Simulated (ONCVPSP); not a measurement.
**Cf: generating and testing an ONCV potential**

Task: generate the file, and judge it by its errors in other configurations, its logarithmic derivatives, its ghosts and its cutoff.

Method: ONCVPSP 4.0.1, PBE, fully relativistic.

### 1 Settings

The settings as typed:

```json
{"element": "californium (Cf, Z = 98)", "type": "optimised norm-conserving Vanderbilt (ONCV)", "frozen core": "[Xe] 4f14 5d10", "valence charge": "20", "reference configuration": "5f10 6s2 6p6 7s1.75 7p0.25", "partial waves": "6s+7s: rc 2.20 bohr, ncon 4, nbas 7, qcut 6.5 1/bohr, 2 projectors; 6p+7p: rc 2.15 bohr, ncon 4, nbas 8, qcut 7.7 1/bohr, 2 projectors; d scattering state at 0.25 Ha: rc 2.35 bohr, ncon 4, nbas 8, qcut 3.6 1/bohr, 2 projectors, debl 1.7 Ha; 5f: rc 1.20 bohr, ncon 3, nbas 8, qcut 16.3 1/bohr, 2 projectors, debl 3 Ha", "local potential": "polynomial inside 1.05 bohr (lpopt 5, dvloc0 0 Ha)", "core correction": "Teter function, fcfact 4.75, rcfact 1.3"}
```

An earlier all-electron run gives the scale for the radii.

All-electron outer shells of the reference configuration (PBE, scalar-relativistic, ld1.x):

```csv
shell,level (eV),outermost node (bohr),outermost maximum (bohr)
5d,-126.91,0.39,0.71
6s,-56.79,0.69,1.18
6p,-24.63,0.79,1.44
5f,-4.54,0.38,0.87
7s,-4.27,1.56,3.25
7p,-1.10,2.05,5.03
6d,-1.09,0.95,2.40
```

### 2 Generating the potential

Cf.dat reads:

```
# ATOM AND REFERENCE CONFIGURATION
# atsym  z   nc   nv     iexc    psfile
  Cf 98.00   13    5        4      upf
#
#   n    l    f
    1    0    2.00
    2    0    2.00
    2    1    6.00
    3    0    2.00
    3    1    6.00
    3    2   10.00
    4    0    2.00
    4    1    6.00
    4    2   10.00
    4    3   14.00
    5    0    2.00
    5    1    6.00
    5    2   10.00
    5    3   10.00
    6    0    2.00
    6    1    6.00
    7    0    1.75
    7    1    0.25
#
# PSEUDOPOTENTIAL AND OPTIMIZATION
# lmax
    3
#
#   l,   rc,      ep,       ncon, nbas, qcut
    0    2.20    0.00    4    7    6.50
    1    2.15    0.00    4    8    7.70
    2    2.35    0.25    4    8    3.60
    3    1.20    0.00    3    8   16.30
#
# LOCAL POTENTIAL
# lloc, lpopt,  rc(5),   dvloc0
    4    5    1.05    0.00
#
# VANDERBILT-KLEINMAN-BYLANDER PROJECTORs
# l, nproj, debl
    0    2    0.90
    1    2    1.60
    2    2    1.70
    3    2    3.00
#
# MODEL CORE CHARGE
# icmod, fcfact, rcfact
    3    4.75    1.30
#
# LOG DERIVATIVE ANALYSIS
# epsh1, epsh2, depsh
   -4.00    5.00    0.02
#
# OUTPUT GRID
# rlmax, drl
    6.00    0.01
#
# TEST CONFIGURATIONS
# ncnf
    4
# nvcnf
#   n    l    f
    5
    5    3   10.00
    6    0    2.00
    6    1    6.00
    7    0    2.00
    7    1    0.00
#
    5
    5    3   10.00
    6    0    2.00
    6    1    6.00
    7    0    1.00
    7    1    0.00
#
    5
    5    3   10.00
    6    0    2.00
    6    1    6.00
    7    0    0.00
    7    1    0.00
#
    6
    5    3    9.00
    6    0    2.00
    6    1    6.00
    7    0    2.00
    7    1    0.00
    6    2    1.00
#
```

Command:

```sh
$ oncvpspr.x < Cf.dat > Cf.out
```

What the program wrote to Cf.out (without the consistency checks and plot data):

```text
ONCVPSP  (Optimized Norm-Conservinng Vanderbilt PSeudopotential)
relativistic version 4.0.1

#   n    l    f        energy (Ha)
    1    0    2.00    -4.9778477D+03
    2    0    2.00    -9.5260139D+02
    2    1    6.00    -7.2608713D+02    -9.1987925D+02
    3    0    2.00    -2.4519188D+02
    3    1    6.00    -1.8501350D+02    -2.3041339D+02
    3    2   10.00    -1.5356635D+02    -1.6240737D+02
    4    0    2.00    -6.4698924D+01
    4    1    6.00    -4.5726277D+01    -5.7936127D+01
    4    2   10.00    -3.3027933D+01    -3.5215326D+01
    4    3   14.00    -1.8581525D+01    -1.9180968D+01
    5    0    2.00    -1.4729060D+01
    5    1    6.00    -8.8857804D+00    -1.1986766D+01
    5    2   10.00    -4.4558556D+00    -4.9158573D+00
    5    3   10.00    -1.3575509D-01    -1.9504185D-01
    6    0    2.00    -2.0742644D+00
    6    1    6.00    -7.9729999D-01    -1.2718569D+00
    7    0    1.75    -1.5731323D-01
    7    1    0.25    -3.5790987D-02    -5.6708115D-02

Reference configufation results
  iterations    39
  all-electron total energy (Ha)   -3.31091422D+04

Begin loop to  construct optimized pseudo wave functions
and semi-local pseudopoentials for all angular momenta

Calculating optimized projector #   1

 for l=   0

    Fraction of norm inside rc  0.968437
    Optimizing pswf for qcut=   6.51 a_B^-1,  ecut=  21.17 Ha
    Residual kinetic energy error=  1.93D-07 Ha

    Energy error per electron        Cutoff
         Ha          eV             Ha
         0.01000     0.27211        9.79
         0.00100     0.02721       13.04
         0.00010     0.00272       15.60
         0.00001     0.00027       17.74

Calculating optimized projector #   2

 for l=   0

    Fraction of norm inside rc  0.072220
    Optimizing pswf for qcut=   6.51 a_B^-1,  ecut=  21.17 Ha
    Residual kinetic energy error=  1.87D-07 Ha

    Energy error per electron        Cutoff
         Ha          eV             Ha
         0.01000     0.27211        7.50
         0.00100     0.02721       12.04
         0.00010     0.00272       15.28
         0.00001     0.00027       17.82

Calculating optimized projector #   1

 for l=   1

    Fraction of norm inside rc  0.785130
    Optimizing pswf for qcut=   7.71 a_B^-1,  ecut=  29.71 Ha
    Residual kinetic energy error=  1.54D-08 Ha

    Energy error per electron        Cutoff
         Ha          eV             Ha
         0.01000     0.27211       11.73
         0.00100     0.02721       16.24
         0.00010     0.00272       19.77
         0.00001     0.00027       22.59

Calculating optimized projector #   2

 for l=   1

    Fraction of norm inside rc  0.020426
    Optimizing pswf for qcut=   7.71 a_B^-1,  ecut=  29.71 Ha
    Residual kinetic energy error=  3.98D-09 Ha

    Energy error per electron        Cutoff
         Ha          eV             Ha
         0.01000     0.27211        2.56
         0.00100     0.02721       10.77
         0.00010     0.00272       15.80
         0.00001     0.00027       19.54

Calculating optimized projector #   1

 for l=   1

    Fraction of norm inside rc  0.912183
    Optimizing pswf for qcut=   7.71 a_B^-1,  ecut=  29.71 Ha
    Residual kinetic energy error=  1.84D-08 Ha

    Energy error per electron        Cutoff
         Ha          eV             Ha
         0.01000     0.27211        8.39
         0.00100     0.02721       15.87
         0.00010     0.00272       19.76
         0.00001     0.00027       22.73

Calculating optimized projector #   2

 for l=   1

    Fraction of norm inside rc  0.023859
    Optimizing pswf for qcut=   7.71 a_B^-1,  ecut=  29.71 Ha
    Residual kinetic energy error=  2.60D-09 Ha

    Energy error per electron        Cutoff
         Ha          eV             Ha
         0.01000     0.27211        3.82
         0.00100     0.02721        9.12
         0.00010     0.00272       16.59
         0.00001     0.00027       20.80

WARNING wellstate: moderately localized bound state found for n= 6 l=  2
WARNING scattering state with energy  0.05000000
WARNING will be used for the first projector

   Wellstate for l =  2  n =  6 kap= -3
     eigenvalue =   0.0500
     asymptotic potential =   0.5500
     half-point radius =  4.0454

   Wellstate for l =  2  n =  8 kap= -3
     eigenvalue =   1.7500
     asymptotic potential =   2.2500
     half-point radius =  4.7539

Calculating optimized projector #   1

 for l=   2

    Fraction of norm inside rc  0.453754
    Optimizing pswf for qcut=   3.60 a_B^-1,  ecut=   6.47 Ha
    Residual kinetic energy error=  3.23D-04 Ha

    Energy error per electron        Cutoff
         Ha          eV             Ha
         0.01000     0.27211        4.24
         0.00100     0.02721        5.77
         0.00010     0.00272        7.75
         0.00001     0.00027       16.05

Calculating optimized projector #   2

 for l=   2

    Fraction of norm inside rc  0.133101
    Optimizing pswf for qcut=   3.60 a_B^-1,  ecut=   6.47 Ha
    Residual kinetic energy error=  1.21D-03 Ha

    Energy error per electron        Cutoff
         Ha          eV             Ha
         0.01000     0.27211        5.14
         0.00100     0.02721        6.79
         0.00010     0.00272       12.26
         0.00001     0.00027       32.22

   Wellstate for l =  2  n =  6 kap=  2
     eigenvalue =   0.2500

   Wellstate for l =  2  n =  8 kap=  2
[... 293 lines left out ...]
       l    <radius>/rc     E Basis Diag.   E Cutoff

       2        0.475888        3.077250     62.16  WARNING - GHOST(+)

Test configuration 0

   n   l kap    f        eae           eps        diff
   1   0  -1  2.0000-4977.84770059
   2   0  -1  2.0000 -952.60139039
   2   1  -2  4.0000 -726.08713321
   2   1   1  2.0000 -919.87924852
   3   0  -1  2.0000 -245.19187697
   3   1  -2  4.0000 -185.01350092
   3   1   1  2.0000 -230.41339062
   3   2  -3  6.0000 -153.56634502
   3   2   2  4.0000 -162.40736557
   4   0  -1  2.0000  -64.69892364
   4   1  -2  4.0000  -45.72627733
   4   1   1  2.0000  -57.93612726
   4   2  -3  6.0000  -33.02793339
   4   2   2  4.0000  -35.21532640
   4   3  -4  8.0000  -18.58152490
   4   3   3  6.0000  -19.18096804
   5   0  -1  2.0000  -14.72905966
   5   1  -2  4.0000   -8.88578041
   5   1   1  2.0000  -11.98676555
   5   2  -3  6.0000   -4.45585558
   5   2   2  4.0000   -4.91585732
   5   3  -4  5.7143   -0.13575509   -0.13597495   -2.20E-04
   5   3   3  4.2857   -0.19504185   -0.19505204   -1.02E-05
   6   0  -1  2.0000   -2.07426435   -2.07426242    1.93E-06
   6   1  -2  4.0000   -0.79729999   -0.79730159   -1.59E-06
   6   1   1  2.0000   -1.27185687   -1.27186150   -4.63E-06
   7   0  -1  1.7500   -0.15731323   -0.15731180    1.43E-06
   7   1  -2  0.1667   -0.03579099   -0.03579057    4.13E-07
   7   1   1  0.0833   -0.05670812   -0.05670587    2.24E-06

    Total energies and differences
      AE_ref= -3.31091422E+04  AE_tst= -3.31091422E+04  dif=  0.00E+00
      PS_ref= -1.27354350E+02  PS_tst= -1.27354350E+02  dif=  7.11E-14
      PSP excitation error= -7.11E-14

Test configuration 1

   n   l kap    f        eae           eps        diff
   1   0  -1  2.0000-4977.83089978
   2   0  -1  2.0000 -952.58478813
   2   1  -2  4.0000 -726.07054220
   2   1   1  2.0000 -919.86261985
   3   0  -1  2.0000 -245.17541330
   3   1  -2  4.0000 -184.99704088
   3   1   1  2.0000 -230.39691947
   3   2  -3  6.0000 -153.54988162
   3   2   2  4.0000 -162.39089718
   4   0  -1  2.0000  -64.68243379
   4   1  -2  4.0000  -45.70978328
   4   1   1  2.0000  -57.91963772
   4   2  -3  6.0000  -33.01144132
   4   2   2  4.0000  -35.19883490
   4   3  -4  8.0000  -18.56504753
   4   3   3  6.0000  -19.16449160
   5   0  -1  2.0000  -14.71253972
   5   1  -2  4.0000   -8.86921248
   5   1   1  2.0000  -11.97023675
   5   2  -3  6.0000   -4.43922247
   5   2   2  4.0000   -4.89924411
   5   3  -4  5.7143   -0.11899414   -0.11918561   -1.91E-04
   5   3   3  4.2857   -0.17824631   -0.17822300    2.33E-05
   6   0  -1  2.0000   -2.05712348   -2.05716199   -3.85E-05
   6   1  -2  4.0000   -0.78030636   -0.78033563   -2.93E-05
   6   1   1  2.0000   -1.25467667   -1.25471664   -4.00E-05
   7   0  -1  2.0000   -0.14664211   -0.14664276   -6.47E-07
   7   1  -2  0.0000   -0.02780269   -0.02780269    0.00E+00
   7   1   1  0.0000   -0.04807154   -0.04807154    0.00E+00

    Total energies and differences
      AE_ref= -3.31091422E+04  AE_tst= -3.31091705E+04  dif= -2.83E-02
      PS_ref= -1.27354350E+02  PS_tst= -1.27382637E+02  dif= -2.83E-02
      PSP excitation error= -6.39E-06

Test configuration 2

   n   l kap    f        eae           eps        diff
   1   0  -1  2.0000-4978.07393384
   2   0  -1  2.0000 -952.82657503
   2   1  -2  4.0000 -726.31227765
   2   1   1  2.0000 -920.10461707
   3   0  -1  2.0000 -245.41625072
   3   1  -2  4.0000 -185.23785394
   3   1   1  2.0000 -230.63781348
   3   2  -3  6.0000 -153.79071767
   3   2   2  4.0000 -162.63176893
   4   0  -1  2.0000  -64.92336720
   4   1  -2  4.0000  -45.95073790
   4   1   1  2.0000  -58.16057233
   4   2  -3  6.0000  -33.25238224
   4   2   2  4.0000  -35.43977493
   4   3  -4  8.0000  -18.80589652
   4   3   3  6.0000  -19.40533623
   5   0  -1  2.0000  -14.95357618
   5   1  -2  4.0000   -9.11053578
   5   1   1  2.0000  -12.21132763
   5   2  -3  6.0000   -4.68092265
   5   2   2  4.0000   -5.14083151
   5   3  -4  5.7143   -0.36126460   -0.36154633   -2.82E-04
   5   3   3  4.2857   -0.42072673   -0.42080713   -8.04E-05
   6   0  -1  2.0000   -2.30136677   -2.30119253    1.74E-04
   6   1  -2  4.0000   -1.02375895   -1.02373849    2.05E-05
   6   1   1  2.0000   -1.49909815   -1.49901939    7.88E-05
   7   0  -1  1.0000   -0.34419869   -0.34418029    1.84E-05
   7   1  -2  0.0000   -0.17975633   -0.17975633    0.00E+00
   7   1   1  0.0000   -0.21801380   -0.21801380    0.00E+00

    Total energies and differences
      AE_ref= -3.31091422E+04  AE_tst= -3.31089273E+04  dif=  2.15E-01
      PS_ref= -1.27354350E+02  PS_tst= -1.27139507E+02  dif=  2.15E-01
      PSP excitation error=  2.44E-05

Test configuration 3

psatom_r: WARNING lschvkbb convergence error n,l,kap,iter=   3   1  -2

ea(ii),et,emin,emax -3.873489E-02 -4.260838E-02 -4.260838E-02 -4.260838E-02
run_config_r: WARNING for fully non-local PS atom,
 WARNING no output for configuration 4

Test configuration 4

   n   l kap    f        eae           eps        diff
   1   0  -1  2.0000-4978.01444074
   2   0  -1  2.0000 -952.77738833
   2   1  -2  4.0000 -726.26335471
   2   1   1  2.0000 -920.05299578
   3   0  -1  2.0000 -245.37890357
   3   1  -2  4.0000 -185.20076298
   3   1   1  2.0000 -230.59973710
   3   2  -3  6.0000 -153.75314265
   3   2   2  4.0000 -162.59371979
   4   0  -1  2.0000  -64.88488282
   4   1  -2  4.0000  -45.91182588
   4   1   1  2.0000  -58.12205155
   4   2  -3  6.0000  -33.21354784
   4   2   2  4.0000  -35.40098993
   4   3  -4  8.0000  -18.76826236
   4   3   3  6.0000  -19.36776820
   5   0  -1  2.0000  -14.91270844
   5   1  -2  4.0000   -9.06465684
   5   1   1  2.0000  -12.16951155
   5   2  -3  6.0000   -4.62761940
   5   2   2  4.0000   -5.08968997
   5   3  -4  5.1429   -0.27078462   -0.27333485   -2.55E-03
   5   3   3  3.8571   -0.33374992   -0.33629750   -2.55E-03
   6   0  -1  2.0000   -2.19572769   -2.20162981   -5.90E-03
   6   1  -2  4.0000   -0.88160180   -0.88052429    1.08E-03
   6   1   1  2.0000   -1.37899645   -1.38091761   -1.92E-03
   7   0  -1  2.0000   -0.17280861   -0.17325688   -4.48E-04
   7   1  -2  0.0000   -0.03538406   -0.20580826   -1.70E-01
   7   1   1  0.0000   -0.06083849   -0.25336695   -1.93E-01
   6   2  -3  0.6000   -0.05890484   -0.05814004    7.65E-04
   6   2   2  0.4000   -0.08076639   -0.07989597    8.70E-04

    Total energies and differences
      AE_ref= -3.31091422E+04  AE_tst= -3.31089980E+04  dif=  1.44E-01
      PS_ref= -1.27354350E+02  PS_tst= -1.27208751E+02  dif=  1.46E-01
      PSP excitation error= -1.44E-03
```

Wall time 11 s (1 thread, shared host).

The projector energies used in the d channel were 0.050, 1.750 Ha (j = l + 1/2); the program set a typed value aside.

Densities times 4π (e/bohr³); a dash where the program caps the true core:

```
r (bohr)  pseudo valence  true core  model core
   0.118            1.14          –       67.94
   0.353           6.102          –       54.42
   0.588           19.48          –        34.6
   0.822           18.48      37.45       17.13
   1.058           12.12      8.157       6.256
   1.292           7.482      1.606       1.577
   1.528           4.333     0.3054      0.2195
   1.763            2.37    0.05871    0.007689
   1.998           1.263    0.01147   0.0009635
   2.232          0.6871   0.002293   0.0009209
   2.468          0.3902  0.0004587   2.032e-05
   2.702          0.2375  9.436e-05   6.027e-05
   2.938          0.1543  1.941e-05   2.992e-05
```

### 3 The configuration tests of the same run

1 test gave no usable energy difference (5f10 6s2 6p6 7s0 7p0).

Energies count from the reference configuration 5f10 6s2 6p6 7s1.75 7p0.25; the error is all-electron less pseudo.

```tsv
valence configuration	charge	ΔE all-electron (eV)	error AE − PS (meV)
5f10 6s2 6p6 7s2 7p0	0	-0.770	-0.2
5f10 6s2 6p6 7s1 7p0	+1	5.847	+0.7
5f9 6s2 6p6 6d1 7s2 7p0	0	3.923	-39
```

### 4 Does it scatter like the atom?

Taken from the files of the generation run. The phase is arctan(r·R′/R) of the radial function R, unwrapped, with energies in Ha. A pole is an energy at which the radial function vanishes at the test radius. The pseudo phase is shifted by a multiple of π to meet the all-electron one at the reference energy. Levels narrower than the energy grid can be missing from the poles. Where the grid stepped over a known ghost or core level, its pole and its step of π were put in at the level's energy. The last column is the largest difference on the grid between −0.5 and +0.5 Ha.

```tsv
channel	radius (bohr)	reference (Ha)	poles AE	poles PS	window around the reference with phases within 0.05 rad (Ha)	largest difference near zero (rad)
s	2.23	-0.16	-1.89, 3.62	-1.89, 3.54	the whole range	0.000
p3/2	2.19	-0.04	-0.10	-3.85, -0.10	above -3.8	0.000
p1/2	2.19	-0.06	-0.90, 4.80	-0.90, -0.57, 4.80	above -0.6	0.000
d5/2	2.38	0.05	1.20	1.20, 2.37	below 2.3	0.001
d3/2	2.38	0.05	1.06	1.06, 3.05	below 2.7	0.001
f7/2	1.22	-0.14	2.33	2.33	the whole range	0.000
f5/2	1.22	-0.20	2.15	2.15	the whole range	0.000
```

Phases (rad) along the scan:

```
E (Ha)  d5/2 AE  d5/2 PS  f7/2 AE  f7/2 PS
 -3.98    1.391    1.389    1.085    1.085
 -3.50    1.375    1.374    1.018    1.018
 -3.02    1.354    1.354    0.923    0.923
 -2.54    1.327    1.326    0.778    0.778
 -2.06    1.288    1.287    0.543    0.542
 -1.58    1.224    1.223    0.159    0.158
 -1.10    1.100    1.099   -0.354   -0.355
 -0.62    0.759    0.758   -0.799   -0.799
 -0.14   -0.454   -0.455   -1.083   -1.083
  0.34   -1.250   -1.250   -1.257   -1.257
  0.82   -1.476   -1.476   -1.371   -1.371
  1.30   -1.591   -1.591   -1.452   -1.452
  1.78   -1.685   -1.685   -1.514   -1.514
  2.26   -1.804   -1.812   -1.565   -1.565
  2.74   -2.063   -5.175   -1.608   -1.608
  3.22   -3.151   -6.153   -1.648   -1.648
  3.70   -4.224   -7.322   -1.686   -1.686
  4.18   -4.471   -7.596   -1.725   -1.725
  4.66   -4.570   -7.702   -1.766   -1.767
```

### 5 Convergence and ghost test

From the same output: the cutoffs (Ha) at which the residual kinetic energy of the hardest occupied pseudo-wave falls to 1 and 0.1 mHa per electron are 81 Ha and 93 Ha.

The program's own ghost test: GHOST(-) flagged for s at -295.3 eV, p3/2 at -104.9 eV, p1/2 at -15.6 eV; GHOST(+) flagged for d5/2 at 64.4 eV, d3/2 at 83.7 eV.

Cutoff (Ha) at which the first wave of each channel reaches a given error (Ha per electron):

```
  error     s     p     d      f
1.0e-02   9.8  11.7   4.2   64.5
3.2e-03  11.5  14.2   5.0   72.5
1.0e-03  13.0  16.2   5.8   79.9
3.2e-04  14.4  18.2   6.7   87.1
1.0e-04  15.6  19.8   7.7   93.2
3.2e-05  16.7  21.3  11.0   99.5
1.0e-05  17.7  22.6  16.1  104.9
```

### 6 Outcome

| quantity | value |
| --- | --- |
| cutoffs for 1 and 0.1 mHa per electron, occupied waves | 81 Ha and 93 Ha |
| bound ghosts | s at -295.35 eV, p3/2 at -104.87 eV, p1/2 at -15.62 eV |
| GHOST(+) flags | d5/2 at 64 eV, d3/2 at 84 eV |
| largest test error (AE − PS) | -39 meV, for 5f9 6s2 6p6 6d1 7s2 7p0 (1 test unsolved) |
| largest phase difference near zero energy, channels read | 0.001 rad |
| rms error of d²Exc/dn², without and with the model core | 4.98 and 2.75 mHa |
| projector energies reset by the program | d: 0.050, 1.750 Ha |

In words: A bound ghost (s, p3/2, p1/2) makes it unfit for use: electrons can fall into a state that the atom doesn't have. By total energies transferability is fair where solved: the largest error is 39 meV on 3.9 eV, for 5f9 6s2 6p6 6d1 7s2 7p0. Of the tests 1 gave no usable energy difference, which is a warning in itself. It counts as very hard, with 81 Ha needed at the looser tolerance. At the looser tolerance the 5f wave is the slowest; 6p needs 16 Ha. Near zero energy the phases of the channels with partial waves agree within 0.001 rad. The pseudo curves have poles with no partner nearby in the atom's: p3/2 at -3.85 Ha, p1/2 at -0.57 Ha. The program also flags highly localised states, GHOST(+) (d5/2, d3/2).
